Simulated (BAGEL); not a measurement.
# C2H6BN (SMILES [H]B([H])([H])<-N#CC): PBE0/6-31G(d) (density fitting with qzvpp-jkfit, spherical functions)

What is the energy change on altering one bond length of C2H6BN at PBE0/6-31G* (density fitting with qzvpp-jkfit, spherical functions)? 

Program for the calculation: BAGEL 1.2.2.

2 further runs of the same task are left out: 2 set aside as unsound or not needed. Runs told in other sessions of the task aren't counted.

## (1) The system as given

C2H6BN has 10 atoms, charge 0, and is taken as a singlet. As SMILES, `[H]B([H])([H])<-N#CC`. The shape is that of a GFN2-xTB optimisation.

Bond lengths: B1–N2 1.465 Å, N2–C3 1.150 Å, C3–C4 1.433 Å, C4–H5 1.090 Å, C4–H6 1.090 Å, C4–H7 1.090 Å, B1–H8 1.193 Å, B1–H9 1.193 Å, B1–H10 1.193 Å. Some angles: B1–N2–C3 179.8°, N2–C3–C4 179.9°, N2–B1–H8 105.7°, N2–B1–H9 105.7°, N2–B1–H10 105.7°, C3–C4–H5 109.8°, C3–C4–H6 109.8°, C3–C4–H7 109.8°, H8–B1–H9 113.0°, H8–B1–H10 113.0°.

## (2) The energy at PBE0/6-31G(d) (density fitting with qzvpp-jkfit, spherical functions)

The input, input.json:

```json
{ "bagel": [

{
  "title": "molecule",
  "basis": "6-31gs.json",
  "df_basis": "qzvpp-jkfit",
  "angstrom": true,
  "geometry": [
    { "atom": "B", "xyz": [       0.000530,       0.005460,      -2.041160 ] },
    { "atom": "N", "xyz": [      -0.001640,       0.001890,      -0.576530 ] },
    { "atom": "C", "xyz": [      -0.000460,      -0.002010,       0.573550 ] },
    { "atom": "C", "xyz": [      -0.000390,      -0.005320,       2.006910 ] },
    { "atom": "H", "xyz": [      -1.025580,      -0.038640,       2.376640 ] },
    { "atom": "H", "xyz": [       0.484200,       0.897890,       2.378760 ] },
    { "atom": "H", "xyz": [       0.540280,      -0.877830,       2.374590 ] },
    { "atom": "H", "xyz": [       1.149340,       0.007890,      -2.362200 ] },
    { "atom": "H", "xyz": [      -0.574550,       0.999730,      -2.363090 ] },
    { "atom": "H", "xyz": [      -0.571740,      -0.989050,      -2.367470 ] }
  ]
},

{ "title": "ks", "xc_func": "pbe0" },

{ "title": "print", "file": "orbitals.molden", "orbitals": true }

]}
```

The basis set 6-31G* is read from a file made from the Basis Set Exchange's data (not shown).

Command:

```bash
$ BAGEL_NUM_THREADS=1 BAGEL input.json > input.out
```

The program printed:

```text
* using 1 threads per process

  ===============================================================
  ===============================================================

  *** Geometry ***

  { "atom" : "B", "xyz" : [      0.001002,      0.010318,     -3.857233 ] },
  { "atom" : "N", "xyz" : [     -0.003099,      0.003572,     -1.089484 ] },
  { "atom" : "C", "xyz" : [     -0.000869,     -0.003798,      1.083852 ] },
  { "atom" : "C", "xyz" : [     -0.000737,     -0.010053,      3.792510 ] },
  { "atom" : "H", "xyz" : [     -1.938065,     -0.073019,      4.491199 ] },
  { "atom" : "H", "xyz" : [      0.915005,      1.696766,      4.495205 ] },
  { "atom" : "H", "xyz" : [      1.020981,     -1.658858,      4.487325 ] },
  { "atom" : "H", "xyz" : [      2.171938,      0.014910,     -4.463911 ] },
  { "atom" : "H", "xyz" : [     -1.085742,      1.889216,     -4.465593 ] },
  { "atom" : "H", "xyz" : [     -1.080432,     -1.869034,     -4.473870 ] },

  Number of auxiliary basis functions:      410

  Since a DF basis is specified, we compute 2- and 3-index integrals:
    o Being stored without compression. Storage requirement is 0.015 GB

  Number of basis functions:       68
  Number of electrons      :       30

    * METHOD: MOLECULE                             0.36

  *** Kohn-Sham DFT ***

    * Removing 17731 points whose weight is below 1.00e-10
    * Grid points: 131329

  === Nuclear Repulsion ===
   102.1505698297

       - DIIS with orbital gradients will be used.

  === KS iteration (pbe0 / 6-31gs.json) ===
      0       -123.73457022          0.16372334           1.16
      1       -107.78324264          0.15593312           0.72
      2       -100.05918756          0.19869633           0.75
      3       -147.40086774          0.10383281           0.66
      4       -156.68706257          0.07985729           0.66
      5       -158.93947028          0.02943581           0.68
      6       -159.04596157          0.02407897           0.68
      7       -159.18181875          0.00402552           0.71
      8       -159.18635277          0.00143822           0.69
      9       -159.18661308          0.00116294           0.73
     10       -159.18706332          0.00007800           0.69
     11       -159.18706563          0.00001214           0.79
     12       -159.18706564          0.00001300           0.74
     13       -159.18706569          0.00000157           0.73
     14       -159.18706569          0.00000025           0.71
     15       -159.18706569          0.00000008           0.74
     16       -159.18706569          0.00000001           0.76
    * SCF iteration converged.

    * Permanent dipole moment:
           (    0.000765,     0.007326,    -2.756939) a.u.

    * METHOD: KS                                  14.16

    * METHOD: PRINT                                0.03

  ===============================================================
```

It took 15 s on 1 thread of AMD EPYC, shared host; peak memory 0.4 GiB.

## (3) The distorted shape

The input, calc.json:

```json
{ "bagel" : [

{
  "title" : "molecule",
  "basis" : "6-31gs.json",
  "df_basis" : "qzvpp-jkfit",
  "angstrom" : true,
  "geometry" : [
    { "atom" : "B", "xyz" : [       0.000446,       0.009432,      -3.761192 ] },
    { "atom" : "N", "xyz" : [      -0.001724,       0.005862,      -2.296562 ] },
    { "atom" : "C", "xyz" : [      -0.000544,       0.001962,      -1.146482 ] },
    { "atom" : "C", "xyz" : [      -0.000390,      -0.005320,       2.006910 ] },
    { "atom" : "H", "xyz" : [      -1.025580,      -0.038640,       2.376640 ] },
    { "atom" : "H", "xyz" : [       0.484200,       0.897890,       2.378760 ] },
    { "atom" : "H", "xyz" : [       0.540280,      -0.877830,       2.374590 ] },
    { "atom" : "H", "xyz" : [       1.149256,       0.011862,      -4.082232 ] },
    { "atom" : "H", "xyz" : [      -0.574634,       1.003702,      -4.083122 ] },
    { "atom" : "H", "xyz" : [      -0.571824,      -0.985078,      -4.087502 ] }
  ]
},

{
  "title" : "ks",
  "xc_func" : "pbe0"
},

{
  "title" : "print",
  "file" : "orbitals.molden",
  "orbitals" : true
}

]}
```

The basis set 6-31G* is read from a file made from the Basis Set Exchange's data (not shown).

Command:

```bash
$ BAGEL_NUM_THREADS=1 BAGEL calc.json > calc.out
```

The program printed:

```text
* using 1 threads per process

  ===============================================================
  ===============================================================

  *** Geometry ***

  { "atom" : "B", "xyz" : [      0.000843,      0.017824,     -7.107623 ] },
  { "atom" : "N", "xyz" : [     -0.003258,      0.011078,     -4.339873 ] },
  { "atom" : "C", "xyz" : [     -0.001028,      0.003708,     -2.166537 ] },
  { "atom" : "C", "xyz" : [     -0.000737,     -0.010053,      3.792510 ] },
  { "atom" : "H", "xyz" : [     -1.938065,     -0.073019,      4.491199 ] },
  { "atom" : "H", "xyz" : [      0.915005,      1.696766,      4.495205 ] },
  { "atom" : "H", "xyz" : [      1.020981,     -1.658858,      4.487325 ] },
  { "atom" : "H", "xyz" : [      2.171779,      0.022416,     -7.714300 ] },
  { "atom" : "H", "xyz" : [     -1.085901,      1.896722,     -7.715982 ] },
  { "atom" : "H", "xyz" : [     -1.080591,     -1.861528,     -7.724259 ] },

  Number of auxiliary basis functions:      410

  Since a DF basis is specified, we compute 2- and 3-index integrals:
    o Being stored without compression. Storage requirement is 0.015 GB

  Number of basis functions:       68
  Number of electrons      :       30

    * METHOD: MOLECULE                             0.38

  *** Kohn-Sham DFT ***

    * Removing 15760 points whose weight is below 1.00e-10
    * Grid points: 133300

  === Nuclear Repulsion ===
    85.7802667463

       - DIIS with orbital gradients will be used.

  === KS iteration (pbe0 / 6-31gs.json) ===
      0       -106.96942527          0.21794380           1.29
      1        -71.04940909          0.11238277           0.87
      2        -76.85116468          0.19703134           0.84
      3       -132.27598067          0.13520199           0.89
      4       -136.42570842          0.11567544           0.80
      5       -137.87847006          0.10277109           0.78
      6       -148.81164873          0.08224172           0.79
      7        -80.65908633          0.08147836           0.76
      8       -137.21577598          0.11307196           0.82
      9       -138.15678378          0.10741782           0.88
     10       -139.25341727          0.10040223           0.77
     11       -137.05853702          0.11119426           0.78
     12       -136.23621325          0.12060003           0.65
     13        -71.13611122          0.10209491           0.66
     14       -157.87505237          0.05092068           0.69
     15       -149.54526436          0.07822699           0.67
     16       -141.98316442          0.06769997           0.70
     17       -157.94159453          0.03566973           0.64
     18       -150.44980412          0.05260590           0.63
     19       -158.74188735          0.02302559           0.65
     20       -158.09660586          0.03886564           0.66
     21       -158.16899597          0.02925554           0.65
     22       -158.20817927          0.02793883           0.64
     23       -158.90921392          0.00780989           0.65
     24       -158.94336396          0.00400606           0.68
     25       -158.95163286          0.00248552           0.67
     26       -158.84872829          0.01554154           0.66
     27       -158.87707808          0.01329046           0.64
     28       -158.94704592          0.00470392           0.66
     29       -158.94329987          0.00534975           0.68
     30       -158.95432967          0.00209096           0.68
     31       -158.95607365          0.00094564           0.69
     32       -158.95657375          0.00026584           0.69
     33       -158.95658485          0.00021603           0.68
     34       -158.95660914          0.00003211           0.68
     35       -158.95660938          0.00001718           0.67
     36       -158.95660950          0.00000413           0.66
     37       -158.95660951          0.00000280           0.66
     38       -158.95660952          0.00000097           0.67
     39       -158.95660952          0.00000068           0.68
     40       -158.95660952          0.00000082           0.67
     41       -158.95660952          0.00000071           0.67
     42       -158.95660952          0.00000010           0.69
     43       -158.95660952          0.00000009           0.70
     44       -158.95660952          0.00000002           0.67
     45       -158.95660952          0.00000001           0.67
    * SCF iteration converged.

    * Permanent dipole moment:
           (    0.069878,     0.008851,    -4.113788) a.u.

    * METHOD: KS                                  34.69

    * METHOD: PRINT                                0.04

  ===============================================================
```

It took 36 s on 1 thread of AMD EPYC, shared host; peak memory 0.41 GiB.

## (4) Outcome

Level: PBE0/6-31G* (density fitting with qzvpp-jkfit, spherical functions).

| quantity | value |
| --- | --- |
| first shape: total energy | -159.18707 Eh |
| first shape: dipole moment | 7.01 D |
| first shape: HOMO energy | -7.47 eV |
| first shape: LUMO energy | -0.09 eV |
| first shape: HOMO–LUMO gap | 7.38 eV |
| distorted shape: total energy | -158.95661 Eh |
| distorted shape: dipole moment | 10.46 D |
| distorted shape: HOMO energy | -7.11 eV |
| distorted shape: LUMO energy | -6.29 eV |
| distorted shape: HOMO–LUMO gap | 0.82 eV |
| energy change with the C3–C4 bond stretched from 1.433 to 3.153 Å | 6.271 eV |

**Reading.** With the C3–C4 bond stretched from 1.433 to 3.153 Å the energy rises by 6.27 eV (605 kJ/mol). The first shape isn't relaxed at this level, so the change isn't measured from a minimum. A restricted reference can't describe the breaking bond well at this length.
